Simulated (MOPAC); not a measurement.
# CH6B2ClN (SMILES CNBBCl) at 5 levels

Wanted: a comparison of 5 runs (AM1, MNDO, PM6, PM6-D3H4, PM7) of CH6B2ClN. 

Program for the calculation: MOPAC 23.2.5.

## Step 1: The molecule

CH6B2ClN has 11 atoms, charge 0, and is taken as a singlet. SMILES: `CNBBCl`. The shape is that of a GFN2-xTB optimisation. This is one conformer, not always the lowest.

Bond lengths: C1–N2 1.446 Å, N2–B3 1.380 Å, B3–B4 1.670 Å, B4–Cl5 1.711 Å, C1–H6 1.094 Å, C1–H7 1.088 Å, C1–H8 1.094 Å, N2–H9 1.011 Å, B3–H10 1.181 Å, B4–H11 1.183 Å. Some angles: C1–N2–B3 127.5°, N2–B3–B4 124.3°, B3–B4–Cl5 122.4°, C1–N2–H9 111.3°, B3–N2–H9 121.2°, N2–C1–H6 110.9°, N2–C1–H7 109.4°, N2–C1–H8 110.9°, N2–B3–H10 115.2°, B4–B3–H10 120.5°.

## Step 2: Energy and gradient at AM1 (run 1)

File calc.mop:

```
AM1 DISP GRADIENTS BONDS 1SCF AUX(PRECISION=6) THREADS=1
gradient of CH6B2ClN

C -0.970250 1 -0.163790 1 1.135490 1
N 0.404250 1 0.213750 1 0.894340 1
B 1.069410 1 0.239220 1 -0.315040 1
B 0.386670 1 -0.200370 1 -1.774840 1
Cl -0.415970 1 0.921820 1 -2.786030 1
H -1.533450 1 0.669230 1 1.565850 1
H -1.435740 1 -0.451560 1 0.194960 1
H -1.026240 1 -1.008050 1 1.828700 1
H 0.867910 1 0.481120 1 1.752060 1
H 2.196700 1 0.587460 1 -0.261940 1
H 0.456710 1 -1.288830 1 -2.233540 1
```

Started as:

```console
mopac calc.mop
```

calc.out:

```text
MOPAC v23.2.5
AM1 CALCULATION RESULTS
[...]
           Empirical Formula: C H6 N B2 Cl  =    11 atoms
      MOLECULAR POINT GROUP   :   C1
[...]
     SCF FIELD WAS ACHIEVED
[...]
                              SUM =        -41.60026 KCAL/MOL = FINAL HEAT OF FORMATION
          TOTAL ENERGY            =       -931.93194 EV
          ELECTRONIC ENERGY       =      -2722.84519 EV
          CORE-CORE REPULSION     =       1790.91325 EV
          COSMO AREA              =        130.12 SQUARE ANGSTROMS
          COSMO VOLUME            =        117.66 CUBIC ANGSTROMS
          GRADIENT NORM           =         95.35757          =       28.75139 PER ATOM
          IONIZATION POTENTIAL    =          9.931005 EV
          HOMO LUMO ENERGIES (EV) =         -9.931  1.244
          NO. OF FILLED LEVELS    =         14
          MOLECULAR WEIGHT        =         89.1381         POINT GROUP:  C1
[...]
              NET ATOMIC CHARGES AND DIPOLE CONTRIBUTIONS
  ATOM NO.   TYPE          CHARGE      No. of ELECS.   s-Pop       p-Pop
    1          C          -0.083533        4.0835     1.21389     2.86964
    2          N          -0.351601        5.3516     1.46730     3.88430
    3          B           0.066541        2.9335     1.23211     1.70134
    4          B           0.180460        2.8195     1.29460     1.52494
    5         Cl          -0.167223        7.1672     1.97792     5.18931
    6          H           0.069725        0.9303     0.93028
    7          H           0.081344        0.9187     0.91866
    8          H           0.067458        0.9325     0.93254
    9          H           0.201927        0.7981     0.79807
   10          H          -0.020456        1.0205     1.02046
   11          H          -0.044643        1.0446     1.04464
 DIPOLE           X         Y         Z       TOTAL
 POINT-CHG.    -0.161    -0.727     2.030     2.162
 HYBRID        -0.079     0.063     0.393     0.405
 SUM           -0.240    -0.664     2.423     2.523
[...]
 * JOB ENDED NORMALLY *
[...]
```

Run time: 0.04 s. Hardware: 1 thread of Intel Xeon Platinum 8275CL at 3.00GHz (Skylake/Cascade Lake), shared host.

## Step 3: Energy and gradient at MNDO (run 2)

File ch6b2cln.mop:

```
MNDO 1SCF BONDS DISP GRADIENTS AUX(PRECISION=6) THREADS=1
CH6B2ClN

C -0.970250 1 -0.163790 1 1.135490 1
N 0.404250 1 0.213750 1 0.894340 1
B 1.069410 1 0.239220 1 -0.315040 1
B 0.386670 1 -0.200370 1 -1.774840 1
Cl -0.415970 1 0.921820 1 -2.786030 1
H -1.533450 1 0.669230 1 1.565850 1
H -1.435740 1 -0.451560 1 0.194960 1
H -1.026240 1 -1.008050 1 1.828700 1
H 0.867910 1 0.481120 1 1.752060 1
H 2.196700 1 0.587460 1 -0.261940 1
H 0.456710 1 -1.288830 1 -2.233540 1
```

Started as:

```console
mopac ch6b2cln.mop
```

ch6b2cln.out:

```text
MOPAC v23.2.5
MNDO CALCULATION RESULTS
[...]
           Empirical Formula: C H6 N B2 Cl  =    11 atoms
      MOLECULAR POINT GROUP   :   C1
[...]
     SCF FIELD WAS ACHIEVED
[...]
                              SUM =        -48.19168 KCAL/MOL = FINAL HEAT OF FORMATION
          TOTAL ENERGY            =       -917.23674 EV
          ELECTRONIC ENERGY       =      -2717.10221 EV
          CORE-CORE REPULSION     =       1799.86547 EV
          COSMO AREA              =        130.12 SQUARE ANGSTROMS
          COSMO VOLUME            =        117.66 CUBIC ANGSTROMS
          GRADIENT NORM           =         87.40656          =       26.35407 PER ATOM
          IONIZATION POTENTIAL    =         11.022878 EV
          HOMO LUMO ENERGIES (EV) =        -11.023  0.681
          NO. OF FILLED LEVELS    =         14
          MOLECULAR WEIGHT        =         89.1381         POINT GROUP:  C1
[...]
              NET ATOMIC CHARGES AND DIPOLE CONTRIBUTIONS
  ATOM NO.   TYPE          CHARGE      No. of ELECS.   s-Pop       p-Pop
    1          C           0.186318        3.8137     1.20716     2.60652
    2          N          -0.272926        5.2729     1.44362     3.82931
    3          B          -0.023784        3.0238     1.19218     1.83161
    4          B           0.134647        2.8654     1.24763     1.61772
    5         Cl          -0.115557        7.1156     1.96795     5.14761
    6          H          -0.007312        1.0073     1.00731
    7          H           0.005403        0.9946     0.99460
    8          H          -0.008577        1.0086     1.00858
    9          H           0.164976        0.8350     0.83502
   10          H          -0.020404        1.0204     1.02040
   11          H          -0.042784        1.0428     1.04278
 DIPOLE           X         Y         Z       TOTAL
 POINT-CHG.    -0.602    -0.501     2.026     2.172
 HYBRID         0.009     0.076     0.421     0.428
 SUM           -0.593    -0.425     2.447     2.554
[...]
 * JOB ENDED NORMALLY *
[...]
```

It took 0.04 s on 1 thread of Intel Xeon Platinum 8275CL at 3.00GHz (Skylake/Cascade Lake), shared host.

Run 3 isn't shown in full; the table further down has it.

## Step 4: Energy and gradient at PM6-D3H4 (run 4)

File input.mop:

```
PM6-D3H4 1SCF BONDS GRADIENTS DISP THREADS=1 AUX(PRECISION=6)
CH6B2ClN charge 0

C     -0.970250 1    -0.163790 1     1.135490 1
N      0.404250 1     0.213750 1     0.894340 1
B      1.069410 1     0.239220 1    -0.315040 1
B      0.386670 1    -0.200370 1    -1.774840 1
Cl    -0.415970 1     0.921820 1    -2.786030 1
H     -1.533450 1     0.669230 1     1.565850 1
H     -1.435740 1    -0.451560 1     0.194960 1
H     -1.026240 1    -1.008050 1     1.828700 1
H      0.867910 1     0.481120 1     1.752060 1
H      2.196700 1     0.587460 1    -0.261940 1
H      0.456710 1    -1.288830 1    -2.233540 1
```

Started as:

```console
mopac input.mop
```

input.out:

```text
MOPAC v23.2.5
PM6-D3H4 CALCULATION RESULTS
[...]
           Empirical Formula: C H6 N B2 Cl  =    11 atoms
      MOLECULAR POINT GROUP   :   C1
[...]
     SCF FIELD WAS ACHIEVED
[...]
                              SUM =        -22.35024 KCAL/MOL = FINAL HEAT OF FORMATION
          TOTAL ENERGY            =       -749.67310 EV
          ELECTRONIC ENERGY       =      -2501.01068 EV
          CORE-CORE REPULSION     =       1751.33758 EV
          COSMO AREA              =        130.12 SQUARE ANGSTROMS
          COSMO VOLUME            =        117.66 CUBIC ANGSTROMS
          GRADIENT NORM           =         70.01107          =       21.10913 PER ATOM
          IONIZATION POTENTIAL    =          9.301639 EV
          HOMO LUMO ENERGIES (EV) =         -9.302  0.003
          NO. OF FILLED LEVELS    =         14
          MOLECULAR WEIGHT        =         89.1381         POINT GROUP:  C1
[...]
              NET ATOMIC CHARGES AND DIPOLE CONTRIBUTIONS
  ATOM NO.   TYPE          CHARGE      No. of ELECS.   s-Pop       p-Pop       d-Pop
    1          C          -0.343624        4.3436     1.08190     3.26172
    2          N          -0.228462        5.2285     1.43232     3.79614
    3          B          -0.226249        3.2262     1.11952     2.10672
    4          B           0.080114        2.9199     1.15915     1.76073
    5         Cl          -0.132858        7.1329     1.98993     5.14043     0.00250
    6          H           0.153014        0.8470     0.84699
    7          H           0.165956        0.8340     0.83404
    8          H           0.151141        0.8489     0.84886
    9          H           0.229383        0.7706     0.77062
   10          H           0.096822        0.9032     0.90318
   11          H           0.054763        0.9452     0.94524
 DIPOLE           X         Y         Z       TOTAL
 POINT-CHG.    -0.509    -1.025     2.437     2.692
 HYBRID        -0.382     0.366     0.417     0.674
 SUM           -0.890    -0.659     2.854     3.062
[...]
 * JOB ENDED NORMALLY *
[...]
```

Run time: 0.04 s. Hardware: 1 thread of Intel Xeon Platinum 8275CL at 3.00GHz (Skylake/Cascade Lake), shared host.

## Step 5: Energy and gradient at PM7 (run 5)

File job.mop:

```
PM7 1SCF DISP GRADIENTS BONDS AUX(PRECISION=9) THREADS=1
CH6B2ClN, PM7

C -0.970250 1 -0.163790 1 1.135490 1
N 0.404250 1 0.213750 1 0.894340 1
B 1.069410 1 0.239220 1 -0.315040 1
B 0.386670 1 -0.200370 1 -1.774840 1
Cl -0.415970 1 0.921820 1 -2.786030 1
H -1.533450 1 0.669230 1 1.565850 1
H -1.435740 1 -0.451560 1 0.194960 1
H -1.026240 1 -1.008050 1 1.828700 1
H 0.867910 1 0.481120 1 1.752060 1
H 2.196700 1 0.587460 1 -0.261940 1
H 0.456710 1 -1.288830 1 -2.233540 1
```

Started as:

```console
mopac job.mop
```

job.out:

```text
MOPAC v23.2.5
PM7 CALCULATION RESULTS
[...]
           Empirical Formula: C H6 N B2 Cl  =    11 atoms
      MOLECULAR POINT GROUP   :   C1
[...]
     SCF FIELD WAS ACHIEVED
[...]
                              SUM =        -37.13345 KCAL/MOL = FINAL HEAT OF FORMATION
          TOTAL ENERGY            =       -771.17401 EV
          ELECTRONIC ENERGY       =      -2477.04210 EV
          CORE-CORE REPULSION     =       1705.86808 EV
          COSMO AREA              =        130.12 SQUARE ANGSTROMS
          COSMO VOLUME            =        117.66 CUBIC ANGSTROMS
          GRADIENT NORM           =         60.63069          =       18.28084 PER ATOM
          IONIZATION POTENTIAL    =          9.776423 EV
          HOMO LUMO ENERGIES (EV) =         -9.776 -0.712
          NO. OF FILLED LEVELS    =         14
          MOLECULAR WEIGHT        =         89.1381         POINT GROUP:  C1
[...]
              NET ATOMIC CHARGES AND DIPOLE CONTRIBUTIONS
  ATOM NO.   TYPE          CHARGE      No. of ELECS.   s-Pop       p-Pop       d-Pop
    1          C          -0.281518        4.2815     1.05644     3.22508
    2          N          -0.363160        5.3632     1.52342     3.83974
    3          B          -0.127588        3.1276     0.67440     2.45318
    4          B           0.097093        2.9029     0.78207     2.12084
    5         Cl          -0.177237        7.1772     1.98637     5.18904     0.00183
    6          H           0.150140        0.8499     0.84986
    7          H           0.157603        0.8424     0.84240
    8          H           0.147823        0.8522     0.85218
    9          H           0.265762        0.7342     0.73424
   10          H           0.077113        0.9229     0.92289
   11          H           0.053968        0.9460     0.94603
 DIPOLE           X         Y         Z       TOTAL
 POINT-CHG.    -0.396    -1.253     2.777     3.073
 HYBRID        -0.440     0.315     0.560     0.779
 SUM           -0.836    -0.939     3.337     3.566
[...]
 * JOB ENDED NORMALLY *
[...]
```

Run time: 0.04 s. Hardware: 1 thread of Intel Xeon Platinum 8275CL at 3.00GHz (Skylake/Cascade Lake), shared host.

## Step 6: All runs side by side

```tsv
run	level	heat of formation (kcal/mol)	dipole moment (D)	HOMO energy (eV)	LUMO energy (eV)	wall time
1	AM1	-41.60	2.52	-9.93	1.24	0.04 s
2	MNDO	-48.19	2.55	-11.02	0.68	0.04 s
3	PM6	-27.31	3.06	-9.30	0.00	0.04 s
4	PM6-D3H4	-22.35	3.06	-9.30	0.00	0.04 s
5	PM7	-37.13	3.57	-9.78	-0.71	0.04 s
```

## Step 7: What came out

| quantity | value |
| --- | --- |
| run 5: total energy | -28.34012 Eh |
| run 5: dipole moment | 3.57 D |
| run 5: HOMO energy | -9.78 eV |
| run 5: LUMO energy | -0.71 eV |
| run 5: HOMO–LUMO gap | 9.06 eV |
| run 5: dispersion energy | -3.66 kJ/mol |
| run 5: heat of formation at this unrelaxed shape | -37.1 kcal/mol |
| run 5: largest force on an atom | 1.564 eV/Å |

What this shows: The dipole moment runs from 2.52 D (AM1) to 3.57 D (PM7). The HOMO–LUMO gap runs from 9.06 eV (PM7) to 11.70 eV (MNDO). All runs together took 0.2 s, the longest 0.04 s.
